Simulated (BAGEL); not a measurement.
# A workflow on AlGeH4F (SMILES [F][AlH][GeH3])

We compute a single-point energy (HF/6-31G*), then a single-point energy (NEVPT2(2,2)/6-31G*) of AlGeH4F. 

The results are computed with BAGEL 1.2.2.

2 further runs of the same task are left out: 2 set aside as unsound or not needed.

## (1) The molecule

AlGeH4F has 7 atoms, charge 0, and is taken as a singlet. SMILES: `[F][AlH][GeH3]`. One bond was lengthened or shortened from a relaxed shape.

Bond lengths: F1–Al2 1.652 Å, Al2–Ge3 2.469 Å, Al2–H4 1.818 Å, Ge3–H5 1.542 Å, Ge3–H6 1.538 Å, Ge3–H7 1.540 Å. Angles: F1–Al2–Ge3 116.9°, F1–Al2–H4 116.2°, Ge3–Al2–H4 126.9°, Al2–Ge3–H5 110.5°, Al2–Ge3–H6 112.6°, Al2–Ge3–H7 111.5°, H5–Ge3–H6 107.3°, H5–Ge3–H7 106.7°, H6–Ge3–H7 107.9°.

## (2) The energy at HF/6-31G(d) (density fitting with svp-jkfit, spherical functions) (run 1)

input.json

```json
{ "bagel": [

{
  "title": "molecule",
  "basis": "6-31gs.json",
  "df_basis": "svp-jkfit",
  "angstrom": true,
  "geometry": [
    { "atom": "F", "xyz": [      -2.106330,      -1.287871,       0.789883 ] },
    { "atom": "Al", "xyz": [      -0.595830,      -1.127171,       0.139983 ] },
    { "atom": "Ge", "xyz": [       0.323870,       1.160229,       0.008283 ] },
    { "atom": "H", "xyz": [       0.204000,      -2.659900,      -0.422600 ] },
    { "atom": "H", "xyz": [      -0.008630,       1.799129,      -1.354617 ] },
    { "atom": "H", "xyz": [      -0.240730,       2.086929,       1.098183 ] },
    { "atom": "H", "xyz": [       1.858970,       1.160129,       0.135683 ] }
  ]
},

{
  "title": "hf"
},

{
  "title": "print",
  "file": "orbitals.molden",
  "orbitals": true
}

]}
```

The basis set 6-31G* is read from a file made from the Basis Set Exchange's data (not shown).

Launch:

```sh
$ BAGEL_NUM_THREADS=1 BAGEL input.json > input.out
```

Standard output:

```text
* using 1 threads per process

  ===============================================================
  ===============================================================

  *** Geometry ***

  { "atom" : "F", "xyz" : [     -3.980387,     -2.433723,      1.492663 ] },
  { "atom" : "Al", "xyz" : [     -1.125956,     -2.130044,      0.264530 ] },
  { "atom" : "Ge", "xyz" : [      0.612026,      2.192515,      0.015653 ] },
  { "atom" : "H", "xyz" : [      0.385504,     -5.026483,     -0.798598 ] },
  { "atom" : "H", "xyz" : [     -0.016308,      3.399861,     -2.559855 ] },
  { "atom" : "H", "xyz" : [     -0.454914,      3.943724,      2.075265 ] },
  { "atom" : "H", "xyz" : [      3.512944,      2.192326,      0.256404 ] },

  Number of auxiliary basis functions:      543

  Since a DF basis is specified, we compute 2- and 3-index integrals:
    o Being stored without compression. Storage requirement is 0.023 GB

  Number of basis functions:       72
  Number of electrons      :       58

    * METHOD: MOLECULE                             0.33

  *** RHF ***

  === Nuclear Repulsion ===
   223.0059017972

      * DIIS with orbital gradients will be used.

  === RHF iteration (6-31gs.json) ===
      0      -2418.63443728          0.01835132           0.09
      1      -2418.73443750          0.01259173           0.09
      2      -2418.79397776          0.00121568           0.10
      3      -2418.79534555          0.00016433           0.09
      4      -2418.79536939          0.00002915           0.09
      5      -2418.79537032          0.00000723           0.09
      6      -2418.79537037          0.00000287           0.09
      7      -2418.79537038          0.00000103           0.09
      8      -2418.79537038          0.00000018           0.09
      9      -2418.79537038          0.00000004           0.09
     10      -2418.79537038          0.00000001           0.09
     11      -2418.79537038          0.00000001           0.09
    * SCF iteration converged.

    * Permanent dipole moment:
           (   -0.415195,    -0.198060,     0.138120) a.u.

    * METHOD: HF                                   1.32

    * METHOD: PRINT                                0.01

  ===============================================================
```

Wall time 1.8 s (1 thread of Arm Neoverse V1, shared host); peak memory 0.18 GiB.

## (3) A single-point energy at NEVPT2(2,2)/6-31G(d) (density fitting with svp-jkfit, spherical functions) (run 2)

nevpt2.json

```json
{ "bagel": [

{
  "title": "molecule",
  "basis": "6-31gs.json",
  "df_basis": "svp-jkfit",
  "angstrom": true,
  "geometry": [
    { "atom": "F", "xyz": [      -2.106330,      -1.287871,       0.789883 ] },
    { "atom": "Al", "xyz": [      -0.595830,      -1.127171,       0.139983 ] },
    { "atom": "Ge", "xyz": [       0.323870,       1.160229,       0.008283 ] },
    { "atom": "H", "xyz": [       0.204000,      -2.659900,      -0.422600 ] },
    { "atom": "H", "xyz": [      -0.008630,       1.799129,      -1.354617 ] },
    { "atom": "H", "xyz": [      -0.240730,       2.086929,       1.098183 ] },
    { "atom": "H", "xyz": [       1.858970,       1.160129,       0.135683 ] }
  ]
},

{
  "title": "hf"
},

{
  "title": "nevpt2",
  "nstate": 1,
  "nact": 2,
  "nclosed": 28,
  "active": [26, 37],
  "maxiter": 200,
  "natocc": true,
  "ncore": 15
},

{
  "title": "print",
  "file": "orbitals.molden",
  "orbitals": true
}

]}
```

The basis set 6-31G* is read from a file made from the Basis Set Exchange's data (not shown).

Launch:

```sh
$ BAGEL_NUM_THREADS=1 BAGEL nevpt2.json > nevpt2.out
```

Standard output:

```text
* using 1 threads per process

  ===============================================================
  ===============================================================

  *** Geometry ***

  { "atom" : "F", "xyz" : [     -3.980387,     -2.433723,      1.492663 ] },
  { "atom" : "Al", "xyz" : [     -1.125956,     -2.130044,      0.264530 ] },
  { "atom" : "Ge", "xyz" : [      0.612026,      2.192515,      0.015653 ] },
  { "atom" : "H", "xyz" : [      0.385504,     -5.026483,     -0.798598 ] },
  { "atom" : "H", "xyz" : [     -0.016308,      3.399861,     -2.559855 ] },
  { "atom" : "H", "xyz" : [     -0.454914,      3.943724,      2.075265 ] },
  { "atom" : "H", "xyz" : [      3.512944,      2.192326,      0.256404 ] },

  Number of auxiliary basis functions:      543

  Since a DF basis is specified, we compute 2- and 3-index integrals:
    o Being stored without compression. Storage requirement is 0.023 GB

  Number of basis functions:       72
  Number of electrons      :       58

    * METHOD: MOLECULE                             0.33

  *** RHF ***

  === Nuclear Repulsion ===
   223.0059017972

      * DIIS with orbital gradients will be used.

  === RHF iteration (6-31gs.json) ===
      0      -2418.63443728          0.01835132           0.09
      1      -2418.73443750          0.01259173           0.09
      2      -2418.79397776          0.00121568           0.09
      3      -2418.79534555          0.00016433           0.09
      4      -2418.79536939          0.00002915           0.09
      5      -2418.79537032          0.00000723           0.09
      6      -2418.79537037          0.00000287           0.09
      7      -2418.79537038          0.00000103           0.09
      8      -2418.79537038          0.00000018           0.09
      9      -2418.79537038          0.00000004           0.09
     10      -2418.79537038          0.00000001           0.09
     11      -2418.79537038          0.00000001           0.09
    * SCF iteration converged.

    * Permanent dipole moment:
           (   -0.415195,    -0.198060,     0.138120) a.u.

    * METHOD: HF                                   1.32

    * freezing 15 orbitals
  ---------------------------
      CASSCF calculation
  ---------------------------

    ==== Active orbitals : =====
         Orbital 26
         Orbital 37
    ============================

    * nstate   :      1
    * nclosed  :     28
    * nact     :      2
    * nvirt    :     42
  === CASSCF iteration (6-31gs.json) ===

    * Using the second-order algorithm

      0  0     -2418.79560253     4.80e-05      0.03

      1  0     -2418.79873421     4.43e-04      0.36

      2  0     -2418.81100596     1.01e-03      0.41

      3  0     -2418.81277187     3.11e-04      0.47

      4  0     -2418.81286741     1.25e-04      0.46

      5  0     -2418.81287456     4.20e-05      0.46

      6  0     -2418.81287518     1.31e-05      0.48

      7  0     -2418.81287523     3.96e-06      0.47

      8  0     -2418.81287524     1.19e-06      0.47

      9  0     -2418.81287524     3.55e-07      0.48

     10  0     -2418.81287524     1.06e-07      0.45

     11  0     -2418.81287524     3.16e-08      0.43

     12  0     -2418.81287524     9.44e-09      0.38

    * Second-order optimization converged. *

     guess   0:   closed 1.                   open ..

  === FCI iteration ===

      0  0     -2418.79502669     6.65e-02      0.00
      1  0     -2418.81286865     1.01e-03      0.00
      2  0 *   -2418.81287524     8.96e-16      0.00

     * ci vector, state   0, <S^2> = 0.0000
       2.     0.9911224905
       .2    -0.1329519040

  === DF-NEVPT2 calculation ===

    * 3-index integral transformation done
    * assembly done

      NEVPT2 correlation energy:   -0.4582178419      0.11

          (+0)     -0.4410431757
          (+0)'    -0.0014946769
          (+1)     -0.0055330624
          (+1)'    -0.0000000000
          (+2)     -0.0001225214
          (-1)     -0.0068090477
          (-1)'     0.0000000000
          (-2)     -0.0032153578

      NEVPT2 total energy:       -2419.2710930777

    * METHOD: NEVPT2                               5.80

    * METHOD: PRINT                                0.01

  ===============================================================
```

Run time: 7.8 s. Hardware: 1 thread of Arm Neoverse V1, shared host; peak memory 0.18 GiB.

## (4) Results

| quantity | value |
| --- | --- |
| run 1, HF/6-31G*: total energy | -2418.79537 Eh |
| run 1, HF/6-31G*: dipole moment | 1.22 D |
| run 1, HF/6-31G*: HOMO energy | -10.28 eV |
| run 1, HF/6-31G*: LUMO energy | 1.03 eV |
| run 1, HF/6-31G*: HOMO–LUMO gap | 11.31 eV |
| run 2, NEVPT2(2,2)/6-31G*: total energy | -2419.27109 Eh |
